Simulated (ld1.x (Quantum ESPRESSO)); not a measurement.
# A PAW potential for tantalum, from input to tests, part 2 of 2

Aim: build the potential from the settings below, then test how well it stands in for the atom: other configurations, scattering, ghost states and the plane-wave cutoff that it needs.

ld1.x (Quantum ESPRESSO) 7.5; PBE, scalar-relativistic. The steps go on from the part before.

### 3 Testing the new file in other configurations

File Ta.test.in:

```
 &input
   title='Ta', zed=73., rel=1, dft='PBE', iswitch=2,
   config='[Xe] 4f14 5d3 5f-2 6s2 6p0'
 /
 &test
   file_pseudo='Ta.UPF', nconf=8,
   configts(1)='5s2 5p6 5d3 6s2 6p0',
   configts(2)='5s2 5p6 5d3 6s1 6p0',
   configts(3)='5s2 5p6 5d3 6s0 6p0',
   configts(4)='5s2 5p6 5d2 6s0 6p0',
   configts(5)='5s2 5p6 5d1 6s0 6p0',
   configts(6)='5s2 5p5 5d3 6s2 6p0',
   configts(7)='5s2 5p6 5d4 6s0 6p0',
   configts(8)='5s2 5p6 5d3 6s1.5 6p0'
 /
```

Started as:

```
$ ld1.x < Ta.test.in > Ta.test.out
```

Ta.test.out, the pseudopotential blocks, each with the warnings that came before it:

```text
     Warning: n=3, l=1 expected 1 nodes, found 0
     ---------------------- Testing the pseudopotential ----------------------

     Ta
     scalar relativistic calculation

     atomic number is 73.00   valence charge is 13.00
     dft =SLA  PW   PBX  PBC   lsd =0 sic =0 latt =0  beta=0.20 tr2=1.0E-14
     mesh =1273 r(mesh) = 100.43799 xmin = -7.00 dx = 0.01250

     n l     nl             e AE (Ry)        e PS (Ry)    De AE-PS (Ry)
     1 0     5S   1( 2.00)       -5.36556       -5.36557        0.00001
     2 1     5P   1( 6.00)       -2.89574       -2.89571       -0.00004
     3 2     5D   1( 3.00)       -0.26390       -0.26389       -0.00001
     2 0     6S   1( 2.00)       -0.40000       -0.39998       -0.00001
     3 1     6P   1( 0.00)       -0.10225       -0.10225        0.00000

     eps = 9.5E-16  iter =  8

     Etot =  -31209.127623 Ry,  -15604.563811 Ha, -424621.813070 eV
     Etotps =  -726.420734 Ry,    -363.210367 Ha,   -9883.457590 eV

     Ekin =     226.218487 Ry,     113.109244 Ha,    3077.859313 eV
     Encl =    -412.595723 Ry,    -206.297861 Ha,   -5613.650788 eV
     Ehrt =      90.136809 Ry,      45.068404 Ha,    1226.373761 eV
     Ecxc =    -630.180307 Ry,    -315.090154 Ha,   -8574.039875 eV

     ---------------------- End of pseudopotential test ----------------------

     Warning: n=1, l=0 expected 0 nodes, found 1
     Warning: n=2, l=1 expected 0 nodes, found 1
     ---------------------- Testing the pseudopotential ----------------------

     Ta
     [...]
     n l     nl             e AE (Ry)        e PS (Ry)    De AE-PS (Ry)
     1 0     5S   1( 2.00)       -5.89499       -5.89023       -0.00476
     2 1     5P   1( 6.00)       -3.42663       -3.43392        0.00729  !
     3 2     5D   1( 3.00)       -0.77071       -0.77279        0.00208
     2 0     6S   1( 1.00)       -0.85403       -0.85222       -0.00181
     3 1     6P   1( 0.00)       -0.48603       -0.14777       -0.33826  !

     eps = 9.0E-15  iter = 15

     Etot =  -31208.505287 Ry,  -15604.252643 Ha, -424613.345757 eV
     Etotps =  -725.799032 Ry,    -362.899516 Ha,   -9874.998901 eV
     dEtot_ae =       0.622336 Ry
     dEtot_ps =       0.621702 Ry,   Delta E=       0.000634 Ry

     [...]
     ---------------------- End of pseudopotential test ----------------------

     ---------------------- Testing the pseudopotential ----------------------

     Ta
     [...]
     n l     nl             e AE (Ry)        e PS (Ry)    De AE-PS (Ry)
     1 0     5S   1( 2.00)       -6.50856       -6.50251       -0.00604  !
     2 1     5P   1( 6.00)       -4.03906       -4.05305        0.01399  !
     3 2     5D   1( 3.00)       -1.34589       -1.34990        0.00401
     2 0     6S   1( 0.00)       -1.35483       -1.35157       -0.00326
     3 1     6P   1( 0.00)       -0.92183       -0.38938       -0.53245  !

     eps = 8.5E-15  iter = 17

     Etot =  -31207.404855 Ry,  -15603.702428 Ha, -424598.373628 eV
     Etotps =  -724.700949 Ry,    -362.350474 Ha,   -9860.058712 eV
     dEtot_ae =       1.722767 Ry
     dEtot_ps =       1.719786 Ry,   Delta E=       0.002981 Ry

     [...]
     ---------------------- End of pseudopotential test ----------------------

     ---------------------- Testing the pseudopotential ----------------------

     Ta
     [...]
     n l     nl             e AE (Ry)        e PS (Ry)    De AE-PS (Ry)
     1 0     5S   1( 2.00)       -7.42588       -7.43831        0.01243  !
     2 1     5P   1( 6.00)       -4.93499       -4.95987        0.02488  !
     3 2     5D   1( 2.00)       -2.14090       -2.15045        0.00955  !
     2 0     6S   1( 0.00)       -1.99759       -1.99929        0.00170
     3 1     6P   1( 0.00)       -1.47763       -1.47526       -0.00237

     eps = 5.8E-15  iter = 13

     Etot =  -31205.670024 Ry,  -15602.835012 Ha, -424574.770038 eV
     Etotps =  -722.958922 Ry,    -361.479461 Ha,   -9836.357235 eV
     dEtot_ae =       3.457599 Ry
     dEtot_ps =       3.461812 Ry,   Delta E=      -0.004213 Ry

     [...]
     ---------------------- End of pseudopotential test ----------------------
```

4 tests gave no usable energy difference (5s2 5p6 5d1 6s0 6p0; 5s2 5p5 5d3 6s2 6p0; 5s2 5p6 5d4 6s0 6p0; 5s2 5p6 5d3 6s1.5 6p0); the test run stopped with "negative rho".

The tests as a table, with energies relative to 5s2 5p6 5d3 6s2 6p0. A star marks tests that logged a warning.

```tsv
valence configuration	charge	ΔE all-electron (eV)	error AE − PS (meV)
5s2 5p6 5d3 6s1 6p0 *	+1	8.467	+8.6
5s2 5p6 5d3 6s0 6p0	+2	23.439	+41
5s2 5p6 5d2 6s0 6p0	+3	47.043	-57
```

### 4 Does it scatter like the atom?

Taken from the files of the generation run. The phase is arctan(r·u′/u) with u = r·R, unwrapped, with energies in Ry. A pole is an energy at which the radial function vanishes at the test radius. The pseudo phase is shifted by a multiple of π to meet the all-electron one at the reference energy. Levels narrower than the energy grid can be missing from the poles. The last column is the largest difference on the grid between −1 and +1 Ry.

| channel | radius (bohr) | reference (Ry) | poles AE | poles PS | window around the reference with phases within 0.05 rad (Ry) | largest difference near zero (rad) |
| --- | --- | --- | --- | --- | --- | --- |
| s | 3.05 | -0.40 | -5.37, 1.12 | -5.37, 1.12 | the whole range | 0.000 |
| p | 3.05 | -0.10 | -2.86, 2.40 | -2.86, 2.64 | below 3.7 | 0.015 |
| d | 3.05 | -0.26 | 0.12, 4.68 | 0.14, 4.69 | below 1.0 | 0.038 |
| f | 3.05 | 0.10 | -1.81, 2.96 | 2.68, 4.14 | -1.8 to 2.6 | 0.000 |

Phases (rad) along the scan:

```
E (Ry)    d AE    d PS    p AE    p PS
 -7.00   1.446   1.448   1.441   1.442
 -6.48   1.441   1.443   1.435   1.436
 -5.96   1.435   1.438   1.429   1.430
 -5.44   1.429   1.431   1.421   1.422
 -4.92   1.421   1.424   1.412   1.413
 -4.40   1.412   1.416   1.400   1.401
 -3.88   1.402   1.406   1.383   1.385
 -3.36   1.388   1.393   1.353   1.355
 -2.84   1.371   1.377  -1.629  -1.628
 -2.32   1.347   1.354  -1.782  -1.780
 -1.80   1.310   1.319  -1.827  -1.826
 -1.28   1.242   1.254  -1.888  -1.886
 -0.76   1.034   1.054  -1.996  -1.994
 -0.24  -1.040  -1.040  -2.262  -2.261
  0.28  -1.649  -1.630  -3.226  -3.219
  0.80  -1.812  -1.773  -4.239  -4.224
  1.32  -2.014  -1.926  -4.522  -4.508
  1.84  -2.621  -2.304  -4.639  -4.622
  2.36  -3.973  -3.668  -4.708  -4.687
  2.88  -4.418  -4.369  -4.760  -4.732
  3.40  -4.566  -4.555  -4.810  -4.770
  3.92  -4.642  -4.641  -4.869  -4.806
  4.44  -4.693  -4.693  -4.959  -4.847
  4.96  -4.733  -4.732  -5.155  -4.902
```

### 5 Cutoff and ghost test in a Bessel basis

A separate test, outside the generator: the pseudo-atom's Hamiltonian at the reference potential is diagonalised in spherical Bessel functions j_l(qr) that vanish at 20 bohr, with q² up to the cutoff.

All-electron valence levels (Ry): 5s -5.3656, 6s -0.4000, 5p -2.8957, 6p -0.1022, 5d -0.2639. The lowest levels of each channel (Ry) by cutoff; the last column sums, over occupied levels, occupation times the distance from the level at 400 Ry. A positive value at high cutoff is not a bound level.

```
cutoff (Ry)     s #1     s #2     p #1     p #2     d #1    f #1  Σ f·Δε (mRy)
          8  -5.2495  -0.3315  -2.8869  -0.1022  -0.2083  0.1067         588.8
         10  -5.3166  -0.3477  -2.8949  -0.1022  -0.2537  0.1067         238.4
         12  -5.3479  -0.3609  -2.8954  -0.1022  -0.2626  0.1067         119.3
         15  -5.3606  -0.3725  -2.8956  -0.1022  -0.2636  0.1067          66.7
         18  -5.3648  -0.3872  -2.8957  -0.1022  -0.2637  0.1067          28.0
         25  -5.3650  -0.3977  -2.8957  -0.1022  -0.2639  0.1067           6.0
         30  -5.3654  -0.3997  -2.8957  -0.1022  -0.2639  0.1067           1.2
         35  -5.3655  -0.3999  -2.8957  -0.1022  -0.2639  0.1067           0.4
         40  -5.3655  -0.3999  -2.8957  -0.1022  -0.2639  0.1067           0.3
         45  -5.3655  -0.3999  -2.8957  -0.1022  -0.2639  0.1067           0.3
        400  -5.3656  -0.4000  -2.8957  -0.1022  -0.2639  0.1067           0.0
```

The sum stays within 10 mRy from 25 Ry and within 1 mRy from 35 Ry. The sum leaves out empty levels, which can need more. Ghost test: no level below the all-electron spectrum of its channel (s, p, d, f tested).

### 6 Outcome

This closing draws on all 2 parts.

| quantity | value |
| --- | --- |
| cutoffs for 10 and 1 mRy, occupied levels | 25 Ry and 35 Ry |
| bound ghosts | none found |
| largest test error (AE − PS) | -57 meV, for 5s2 5p6 5d2 6s0 6p0 (4 tests unsolved) |
| largest phase difference near zero energy, channels read | 0.038 rad |
| lowest eigenvalue of the overlap (Bessel basis) | 0.111 (s) |

What this shows: The worst unpolarised test, 5s2 5p6 5d2 6s0 6p0, is off by 57 meV on 47.0 eV; by total energies transferability rates as fair where solved. That test lies far up in energy; among those under 40 eV, nearer to bonding, the largest error is 41 meV. The test run broke off, so later configurations gave nothing; the verdict rests on few tests. The potential is soft on the atom at that tolerance: the looser tolerance needs 25 Ry. The slowest occupied level is 6s: taken alone it needs 30 Ry to come within 1 mRy, against 18 Ry for 5s. No bound ghost shows below the valence levels. Of the channels read, d scatters worst near zero energy, by up to 0.04 rad. All of this concerns the isolated atom, not yet a solid.

Run time: the calculation behind this took 2.4 s of wall time on one thread of Arm Neoverse V1. The machine was shared with other jobs.
